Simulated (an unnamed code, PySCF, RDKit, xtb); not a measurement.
# InH2S2F: which of the isomers drawn lies lowest?, part 2 of 2

A sample of isomers of InH2S2F is drawn. Aim: find which of them has the lowest free energy at 298.15 K, then its properties. The sample is small against all isomers, and the most stable one of this formula need not be in it.

xtb, the unnamed code and PySCF; isolated molecules. The steps go on from the part before.

## (12) Free energies and the winner

Energies in kcal/mol from c877b; G adds the thermal terms to the CCSD(T)/def2-SVP + MP2/def2-TZVPP - MP2/def2-SVP energy.

| label | SMILES | spin | PBE0-D4/def2-SVP | HF/def2-SVP | MP2/def2-SVP | CCSD(T)/def2-SVP + MP2/def2-TZVPP - MP2/def2-SVP | G | share at equilibrium | T1 |
| --- | --- | --- | --- | --- | --- | --- | --- | --- | --- |
| c877b | [F][In]([SH])[SH] | singlet | 0.0 | 0.0 | 0.0 | 0.0 | 0.0 | 51.1 % | 0.013 |
| c877c | [F][In]([SH])[SH] | singlet | -0.3 | -0.3 | -0.3 | -0.4 | 0.0 | 48.9 % | 0.013 |
| c920a | [FH][In][S][SH] ‡ | singlet | 16.4 | 29.4 | 31.0 | 17.6 | 19.0 | < 0.1 % | 0.012 |

‡ marks the bonded skeleton alone, with all bonds drawn single: no Lewis structure was assigned that passes a check against the bond lengths.

Lowest found: c877b, `[F][In]([SH])[SH]`, a singlet of point group Cs. Bond lengths: F1–In2 1.957 Å, In2–S3 2.382 Å, In2–S4 2.385 Å, S3–H5 1.353 Å, S4–H6 1.353 Å. Angles: F1–In2–S3 116.6°, F1–In2–S4 114.2°, S3–In2–S4 129.2°, In2–S3–H5 92.4°, In2–S4–H6 91.3°.

```xyz
6

F    -0.2547   -0.5822   -3.0014
In   -1.0677    0.6154   -1.6844
S    -3.3495    0.2077   -1.1361
S     0.4054    2.2974   -0.8535
H    -3.3821    1.2395   -0.2619
H     1.4157    1.8406   -1.6291
```

## (13) Density, orbitals and dipole (PBE0/def2-TZVPD)

Input file input.yaml:

```yaml
crystal:
  periodic: [false, false, false]
  atoms:
    - {symbol: F, position_ang: [-0.254697, -0.582222, -3.001388]}
    - {symbol: In, position_ang: [-1.067651, 0.615371, -1.684413]}
    - {symbol: S, position_ang: [-3.349487, 0.207707, -1.136074]}
    - {symbol: S, position_ang: [0.405418, 2.297395, -0.853450]}
    - {symbol: H, position_ang: [-3.382121, 1.239531, -0.261948]}
    - {symbol: H, position_ang: [1.415724, 1.840644, -1.629145]}
basis:
  gaussian: {orbitals: def2-TZVPD}
hamiltonian: {xc: pbe0}
output: {forces: true, orbitals: {seedname: orbitals}}
```

Command:

```
dft run input.yaml --threads 2 --pin off --max-ram 5220MiB --events-out events.jsonl --progress --plain --runs-dir runs
```

Output (excerpt; [...] marks lines left out):

```text
Warning: RAYON_NUM_THREADS=2 ignored (pool sized by the plan → 2); use --threads N
Functional definition: PBE0
  name "PBE0"
[...]
1442 factors; their error is unknown
[...]
mean field -29588.78939766 eV, -1087.3679543621 hartree, gradient 2.3e-5 eV, S^2 0.000000; 0 other end points of the search recorded, 0 dependent functions left out
[...]
reference -29588.78945317 eV, -1087.3679564023 hartree; 32, 32 occupied and 174, 174 virtual orbitals, 1442 factors
Total energy: -29588.78945317 eV, -1087.3679564023 hartree
Atom 0 at    -0.254697    -0.582222    -3.001388 Å, force    -0.105706     0.125743     0.146217 eV/Å
Atom 1 at    -1.067651     0.615371    -1.684413 Å, force    -0.004032     0.048973     0.042356 eV/Å
Atom 2 at    -3.349487     0.207707    -1.136074 Å, force     0.255434     0.177816     0.048978 eV/Å
Atom 3 at     0.405418     2.297395    -0.853450 Å, force    -0.006955    -0.265992    -0.219616 eV/Å
Atom 4 at    -3.382121     1.239531    -0.261948 Å, force     0.004815    -0.155932    -0.132008 eV/Å
Atom 5 at     1.415724     1.840644    -1.629145 Å, force    -0.143555     0.069391     0.114073 eV/Å
Dipole moment:    -0.098299     0.316162     0.302292 e Å
```

Run time: 9.9 s. Hardware: 2 threads of Arm Neoverse V1, shared host; peak memory 0.61 GiB.

## (14) Frequencies after a tight-binding relaxation (GFN2-xTB)

Input file start.xyz:

```xyz
6
c877b
F     -0.254697    -0.582222    -3.001388
In    -1.067651     0.615371    -1.684413
S     -3.349487     0.207707    -1.136074
S      0.405418     2.297395    -0.853450
H     -3.382121     1.239531    -0.261948
H      1.415724     1.840644    -1.629145
```

Command:

```
xtb start.xyz --gfn 2 --ohess tight
```

Output (excerpt; [...] marks lines left out):

```text
* xtb version 6.7.1
[...]
          :  # basis functions                  36          :
[...]
          :  # electrons                        24          :
[...]
          :  Hamiltonian                  GFN2-xTB          :
[...]
          :  net charge                          0          :
          :  unpaired electrons                  0          :
[...]
   *** convergence criteria satisfied after 12 iterations ***
[...]
   *** GEOMETRY OPTIMIZATION CONVERGED AFTER 8 ITERATIONS ***
[...]
   *** convergence criteria satisfied after 3 iterations ***
[...]
         ::                     SUMMARY                     ::
         :::::::::::::::::::::::::::::::::::::::::::::::::::::
         :: total energy             -13.563021332335 Eh    ::
         :: gradient norm              0.000465446388 Eh/a0 ::
         :: HOMO-LUMO gap              2.062913975502 eV    ::
         ::.................................................::
         :: SCC energy               -13.591108617163 Eh    ::
         :: -> isotropic ES            0.041207899989 Eh    ::
         :: -> anisotropic ES          0.000170700241 Eh    ::
         :: -> anisotropic XC          0.004290440125 Eh    ::
         :: -> dispersion             -0.003727577712 Eh    ::
         :: repulsion energy           0.028087284828 Eh    ::
         :: add. restraining           0.000000000000 Eh    ::
         :: total charge               0.000000000000 e     ::
         :::::::::::::::::::::::::::::::::::::::::::::::::::::
[...]
        12        2.0000           -0.4180183             -11.3749 (HOMO)
        13                         -0.3422076              -9.3119 (LUMO)
[...]
     #   Z          covCN         q      C6AA      α(0)
     1   9          0.686    -0.340    12.801     4.224
     2  49          2.401     0.333   280.776    32.626
     3  16          1.779    -0.176   148.489    20.511
     4  16          1.780    -0.214   150.160    20.626
     5   1          0.924     0.191     1.146     1.674
     6   1          0.924     0.206     1.070     1.618
[...]
          | TOTAL ENERGY              -13.563021332335 Eh   |
          | TOTAL ENTHALPY            -13.536958610117 Eh   |
          | TOTAL FREE ENERGY         -13.580342467935 Eh   |
          | GRADIENT NORM               0.000465440542 Eh/α |
[...]
```

## (15) Electronic excitations (TD-CAM-B3LYP/def2-SVPD)

An in-house driver calls PySCF's response routines at TD-CAM-B3LYP/def2-SVPD; it has no typed input.

Output:

```text
coarse grid: 30968 points
cycle   1  E = -1086.2452563554  dE = -2.039e+01  |g| = 2.042e+00  |ddm| = 1.355e+01
cycle   2  E = -1085.9936104113  dE =  2.516e-01  |g| = 2.534e+00  |ddm| = 7.126e+00
cycle   3  E = -1087.2995819695  dE = -1.306e+00  |g| = 3.238e-01  |ddm| = 2.338e+00
cycle   4  E = -1087.3011398910  dE = -1.558e-03  |g| = 3.396e-01  |ddm| = 4.621e-01
cycle   5  E = -1087.3205255245  dE = -1.939e-02  |g| = 1.290e-02  |ddm| = 2.387e-01
cycle   6  E = -1087.3206052031  dE = -7.968e-05  |g| = 5.075e-03  |ddm| = 3.253e-02
cycle   7  E = -1087.3206168297  dE = -1.163e-05  |g| = 8.739e-04  |ddm| = 9.613e-03
cycle   8  E = -1087.3206172673  dE = -4.376e-07  |g| = 3.524e-04  |ddm| = 2.518e-03
final grid: 59888 points
cycle   9  E = -1087.3207236627  dE = -1.737e-07  |g| = 3.141e-04  |ddm| = 1.542e-03
cycle  10  E = -1087.3207236682  dE = -5.506e-09  |g| = 2.885e-04  |ddm| = 8.958e-04
cycle  11  E = -1087.3207236935  dE = -2.528e-08  |g| = 3.006e-05  |ddm| = 4.358e-04
cycle  12  E = -1087.3207236936  dE = -1.201e-10  |g| = 1.952e-05  |ddm| = 3.387e-05
converged SCF energy = -1087.3207236936

Static polarisability (au): isotropic 79.733, principal 59.842 72.000 107.358

Singlet excitations
state   eV       nm        f      main configurations
  1   4.3766    283.3   0.00005   H->L 0.96
  2   4.8271    256.9   0.03556   H-1->L 0.95
  3   5.5030    225.3   0.02765   H->L+1 0.59, H-2->L 0.39
  4   6.1598    201.3   0.00016   H-1->L+1 0.80, H-3->L 0.17
  5   6.2408    198.7   0.00004   H->L+2 0.65, H-1->L+3 0.13
  6   6.4200    193.1   0.02743   H-1->L+2 0.45, H->L+3 0.31
  7   6.4462    192.3   0.00136   H-2->L+1 0.88
  8   6.5531    189.2   0.75290   H-2->L 0.49, H->L+1 0.34, H-4->L 0.08

Triplet excitations (Tamm-Dancoff, eV): 4.0155 4.3749 4.7091
```

The roots found:

| excited state | energy (eV) | strength |
| --- | --- | --- |
| 1 | 4.377 | 0.0001 |
| 2 | 4.827 | 0.0356 |
| 3 | 5.503 | 0.0277 |
| 4 | 6.160 | 0.0002 |
| 5 | 6.241 | 0.0000 |
| 6 | 6.420 | 0.0274 |
| 7 | 6.446 | 0.0014 |
| 8 | 6.553 | 0.7529 |

## (16) The cation at the same geometry (PBE0/def2-TZVPD)

Input file input.yaml:

```yaml
basis:
  gaussian:
    orbitals: def2-TZVPD
crystal:
  periodic: [false, false, false]
  atoms:
    - symbol: F
      position_ang: [-0.254697, -0.582222, -3.001388]
    - symbol: In
      position_ang: [-1.067651, 0.615371, -1.684413]
    - symbol: S
      position_ang: [-3.349487, 0.207707, -1.136074]
    - symbol: S
      position_ang: [0.405418, 2.297395, -0.853450]
    - symbol: H
      position_ang: [-3.382121, 1.239531, -0.261948]
    - symbol: H
      position_ang: [1.415724, 1.840644, -1.629145]
total_charge: 1
magnetization:
  spin_polarized: true
  initial_magnetization: 1
hamiltonian:
  xc: {name: PBE0}
```

Command:

```
dft run input.yaml --threads 2 --pin off --max-ram 5220MiB --events-out events.jsonl --progress --plain --runs-dir runs
```

Output:

```text
Warning: RAYON_NUM_THREADS=2 ignored (pool sized by the plan → 2); use --threads N
[... 2 set-up lines as earlier in the session ...]
  parameter a = 0.25
  parameter kappa = 0.804
  parameter beta = 0.06672455060314922
  exchange = (1 - a)*pbe_x(kappa = kappa, mu = beta*pi^2/3) + a*exact_x
  correlation = pbe_c(beta = beta)
1442 factors; their error is unknown
mean field evaluation 1: about -29569.8654 eV, gradient 5.4e1 eV
mean field evaluation 2: about -29363.8890 eV, gradient 1.8e2 eV
mean field evaluation 4: about -29576.6046 eV, gradient 1.9e1 eV
mean field evaluation 8: about -29578.8536 eV, gradient 7.8e-1 eV
mean field evaluation 16: about -29578.9558 eV, gradient 1.3e-2 eV
mean field evaluation 32: about -29578.6595 eV, gradient 8.2e-1 eV
mean field -29578.95577478 eV, -1087.0065753867 hartree, gradient 1.3e-5 eV, S^2 0.764343; 4 other end points of the search recorded, 0 dependent functions left out
reference -29578.95581741 eV, -1087.0065769533 hartree; 32, 31 occupied and 174, 175 virtual orbitals, 1442 factors
Total energy: -29578.95581741 eV, -1087.0065769533 hartree
```

Run time: 22 s. Hardware: 2 threads of Arm Neoverse V1, shared host; peak memory 0.79 GiB.

Difference from the parent: 9.83 eV.

## (17) The anion at the same geometry (PBE0/def2-TZVPD)

Input file input.yaml:

```yaml
basis:
  gaussian:
    orbitals: def2-TZVPD
crystal:
  periodic: [false, false, false]
  atoms:
    - {symbol: F, position_ang: [-0.254697, -0.582222, -3.001388]}
    - {symbol: In, position_ang: [-1.067651, 0.615371, -1.684413]}
    - {symbol: S, position_ang: [-3.349487, 0.207707, -1.136074]}
    - {symbol: S, position_ang: [0.405418, 2.297395, -0.853450]}
    - {symbol: H, position_ang: [-3.382121, 1.239531, -0.261948]}
    - {symbol: H, position_ang: [1.415724, 1.840644, -1.629145]}
total_charge: -1
magnetization:
  spin_polarized: true
  initial_magnetization: 1
hamiltonian:
  xc: {name: PBE0}
scf:
  lower_state_search: "off"
```

Command:

```
dft run input.yaml --threads 2 --pin off --max-ram 5220MiB --events-out events.jsonl --progress --plain --runs-dir runs
```

Output (excerpt; [...] marks lines left out):

```text
Warning: RAYON_NUM_THREADS=2 ignored (pool sized by the plan → 2); use --threads N
[... 2 set-up lines as earlier in the session ...]
[...]
1442 factors; their error is unknown
[...]
mean field -29589.58471311 eV, -1087.3971816659 hartree, gradient 4.3e-6 eV, S^2 0.752373; 0 other end points of the search recorded, 0 dependent functions left out
reference -29589.58475248 eV, -1087.3971831127 hartree; 33, 32 occupied and 173, 174 virtual orbitals, 1442 factors
Total energy: -29589.58475248 eV, -1087.3971831127 hartree
Checks for a lower state left out: stability, starts, cluster_reference, orbital_swaps, neighbouring_geometries, increment
```

Wall time 9.3 s (2 threads of Arm Neoverse V1, shared host); peak memory 0.7 GiB.

Parent less the species with the added electron: 0.80 eV.

## (18) The triplet at the same geometry (PBE0/def2-TZVPD)

input.yaml, as its differences from that of step 17:

```diff
@@ -1,4 +1 @@
-basis:
-  gaussian:
-    orbitals: def2-TZVPD
 crystal:
@@ -12,9 +9,9 @@
     - {symbol: H, position_ang: [1.415724, 1.840644, -1.629145]}
-total_charge: -1
+basis:
+  gaussian:
+    orbitals: def2-TZVPD
 magnetization:
   spin_polarized: true
-  initial_magnetization: 1
+  initial_magnetization: 2
 hamiltonian:
-  xc: {name: PBE0}
-scf:
-  lower_state_search: "off"
+  xc: pbe0
```

Command:

```
dft run input.yaml --threads 2 --pin off --max-ram 5220MiB --events-out events.jsonl --progress --plain --runs-dir runs
```

Output (excerpt; [...] marks lines left out):

```text
Warning: RAYON_NUM_THREADS=2 ignored (pool sized by the plan → 2); use --threads N
[... 7 set-up lines as earlier in the session ...]
1442 factors; their error is unknown
mean field evaluation 1: about -29581.0049 eV, gradient 3.3e1 eV
mean field evaluation 2: about -29527.7046 eV, gradient 1.2e2 eV
mean field evaluation 4: about -29584.6061 eV, gradient 4.9e0 eV
mean field evaluation 8: about -29584.7014 eV, gradient 2.4e-1 eV
mean field evaluation 16: about -29584.8028 eV, gradient 7.0e-3 eV
mean field evaluation 32: about -29584.1753 eV, gradient 5.4e0 eV
mean field -29584.80278265 eV, -1087.2214489629 hartree, gradient 2.1e-5 eV, S^2 2.012377; 6 other end points of the search recorded, 0 dependent functions left out
reference -29584.80284875 eV, -1087.2214513921 hartree; 33, 31 occupied and 173, 175 virtual orbitals, 1442 factors
Total energy: -29584.80284875 eV, -1087.2214513921 hartree
```

Run time: 26 s. Hardware: 2 threads of Arm Neoverse V1, shared host; peak memory 0.8 GiB.

It lies 3.99 eV above the singlet.

## (19) Stability of the closed-shell solution (PBE0/def2-SVP)

Input file input.py:

```python
from pyscf import gto, dft

system = gto.M(
    atom='''
F       -0.254697      -0.582222      -3.001388
In      -1.067651       0.615371      -1.684413
S       -3.349487       0.207707      -1.136074
S        0.405418       2.297395      -0.853450
H       -3.382121       1.239531      -0.261948
H        1.415724       1.840644      -1.629145
''',
    basis='def2-svp',
    max_memory=3720,
    verbose=3,
    ecp={'In': 'def2-svp'},
    charge=0,
)

calc0 = dft.RKS(system)
calc0.xc = 'pbe0'
calc0 = calc0.density_fit(auxbasis='def2-universal-jkfit')
calc0.grids.level = 3
calc0.max_cycle = 100
calc0.kernel()
if not calc0.converged:
    calc0 = calc0.newton().run(calc0.mo_coeff, calc0.mo_occ)

etot = calc0.e_tot
print('E(%s) = %.9f' % ('PBE0', etot))
mo_i, mo_e, stable_i, stable_e = calc0.stability(internal=True, external=True, return_status=True)
print('stable: internal', stable_i, 'external', stable_e)
```

Command:

```
OMP_NUM_THREADS=2 python input.py
```

Output:

```text
converged SCF energy = -1086.95020630741
E(PBE0) = -1086.950206307
<class 'pyscf.df.df_jk.DFRKS'> wavefunction is stable in the internal stability analysis
<class 'pyscf.df.df_jk.DFRKS'> wavefunction is stable in the real -> complex stability analysis
<class 'pyscf.df.df_jk.DFRKS'> wavefunction is stable in the RHF/RKS -> UHF/UKS stability analysis
stable: internal True external True
```

## (20) Results

What follows sums up all 2 parts.

```
                                                   quantity                                                                   value
                                     lowest structure found                                          [F][In]([SH])[SH], singlet, Cs
                                              next finalist                    [F][In]([SH])[SH], singlet, 0.0 kcal/mol higher in G
                  share at equilibrium, among the finalists                                                                  51.1 %
                                                     funnel  10 starts, 7 minima at GFN2-xTB, 7 screening runs, 3 relaxed, 3 ranked
harmonic wavenumbers, lowest and highest (PBE0-D4/def2-SVP)                                                        74 and 2710 cm⁻¹
                        rotational constants, same geometry                                           0.1203, 0.05476, 0.03763 cm⁻¹
                            dipole moment (PBE0/def2-TZVPD)                                                                  2.15 D
                              HOMO energy (PBE0/def2-TZVPD)                                                                -7.94 eV
                              LUMO energy (PBE0/def2-TZVPD)                                                                -2.36 eV
                            HOMO–LUMO gap (PBE0/def2-TZVPD)                                                                 5.58 eV
                 lowest excitation (TD-CAM-B3LYP/def2-SVPD)                                                     4.38 eV (f = 0.000)
               strongest of the states computed, same level                                                     6.55 eV (f = 0.753)
        lowest triplet excitation, same level, Tamm-Dancoff                                                                 4.02 eV
                                 vertical ionisation energy                                                                 9.83 eV
                                 vertical electron affinity                                                                 0.80 eV
                              vertical triplet less singlet                                                                +3.99 eV
```

In words: `[F][In]([SH])[SH]` comes out lowest. The next finalist is drawn with the same bonds. At 0.0 kcal/mol the two aren't resolved. PBE0-D4/def2-SVP, HF/def2-SVP and MP2/def2-SVP already put its bonding pattern lowest among the structures in one piece. Spin-orbit coupling, which matters for elements this heavy, is left out. One minimum inside the window was never screened. The search is not exhaustive (a finite list of starts, one conformer a finalist), so a lower isomer can't be ruled out. Only 4 drawn patterns were tried, so whole families of isomers are missing, and the result ranks this sample alone.
